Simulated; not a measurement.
# LiNO3: the cost of one run

Computed with an electronic-structure code (reference: DFT r2SCAN, plane waves, PAW, scalar-relativistic, no spin polarisation, unless a step's input says otherwise).

### 1 Starting point

Symmetry: P1, No. 1, triclinic system. Conventional cell: a = 4.752 Å, b = 4.764 Å, c = 5.785 Å, α = 66.20°, β = 66.61°, γ = 60.25°. Around Li (site symmetry 1) lie 6 O at 1.72 to 2.08 Å. Li (site symmetry 1) is surrounded by 6 O at 1.61 to 2.07 Å. N (site symmetry 1) is surrounded by 1 O at 1.90 Å. N (site symmetry 1) has 3 O at 2.16 to 2.27 Å as nearest neighbours. O (site symmetry 1) is surrounded by 2 Li at 1.85 to 1.98 Å. Around O (site symmetry 1) lie 2 Li at 1.72 to 2.04 Å. O (site symmetry 1) has 2 Li at 1.84 to 1.98 Å as nearest neighbours. Around O (site symmetry 1) lie 2 Li at 1.72 to 2.07 Å. Only part of the 10 independent sites is listed.

Coordinates:

```cif
data_structure
_symmetry_space_group_name_H-M 'P1'
_symmetry_Int_Tables_number 1
_cell_length_a 4.7525
_cell_length_b 4.7644
_cell_length_c 5.7849
_cell_angle_alpha 66.203
_cell_angle_beta 66.605
_cell_angle_gamma 60.251
_cell_volume 100.81
loop_
_atom_site_label
_atom_site_type_symbol
_atom_site_symmetry_multiplicity
_atom_site_Wyckoff_symbol
_atom_site_fract_x
_atom_site_fract_y
_atom_site_fract_z
_atom_site_occupancy
Li1 Li 1 a 0.99215 0.04965 0.98672 1
Li2 Li 1 a 0.47335 0.53316 0.48564 1
N1 N 1 a 0.71034 0.80680 0.73623 1
N2 N 1 a 0.24254 0.31907 0.23946 1
O1 O 1 a 0.21091 0.78266 0.72872 1
O2 O 1 a 0.29182 0.18287 0.74664 1
O3 O 1 a 0.70091 0.27698 0.77417 1
O4 O 1 a 0.82994 0.22328 0.24505 1
O5 O 1 a 0.73691 0.75968 0.24339 1
O6 O 1 a 0.24021 0.74925 0.28263 1
```

### 2 Reference

Input file input.yaml:

```yaml
crystal:
  lattice:
    - [1.90251726, -4.35505782, -0.0022033]
    - [0.01756139, 2.61599735, -3.99635341]
    - [5.78489008, 0.02053844, -0.01233706]
  atoms:
    - { symbol: Li, position: [0.041797, 0.049651, 0.986722] }
    - { symbol: Li, position: [0.006505, 0.533159, 0.485635] }
    - { symbol: "N", position: [0.51713, 0.806795, 0.736232] }
    - { symbol: "N", position: [0.561611, 0.319071, 0.239459] }
    - { symbol: O, position: [0.993572, 0.782659, 0.728722] }
    - { symbol: O, position: [0.474694, 0.182872, 0.746642] }
    - { symbol: O, position: [0.977891, 0.276979, 0.774169] }
    - { symbol: O, position: [0.053219, 0.223277, 0.245051] }
    - { symbol: O, position: [0.496595, 0.759682, 0.243387] }
    - { symbol: O, position: [0.98946, 0.74925, 0.282628] }
kpoints:
  mp_grid: { grid: [5, 5, 4], shift: [0.0, 0.5, 0.5] }
magnetization:
  spin_polarized: false
scf:
  occupations: { method: fermi_dirac, width: 0.0125 }
hamiltonian:
  pseudopotentials: { kind: paw }
  xc: r2scan
basis:
  ecutwfc: 500
output:
  forces: true
  stress: true
  eigenvalues: true
  write_density: true
  write_potential: true
  elf: true
  volumetric_format: npy
```

Run with:

```sh
dft run input.yaml --threads 1 --pin off --max-ram 2560MiB --backend cpu --events-out ev --progress --plain --runs-dir out
```

Q: Estimate wall time and peak memory on 1 thread of Arm Neoverse V2, shared host.

About 69 s, with a peak of 0.6 GiB.
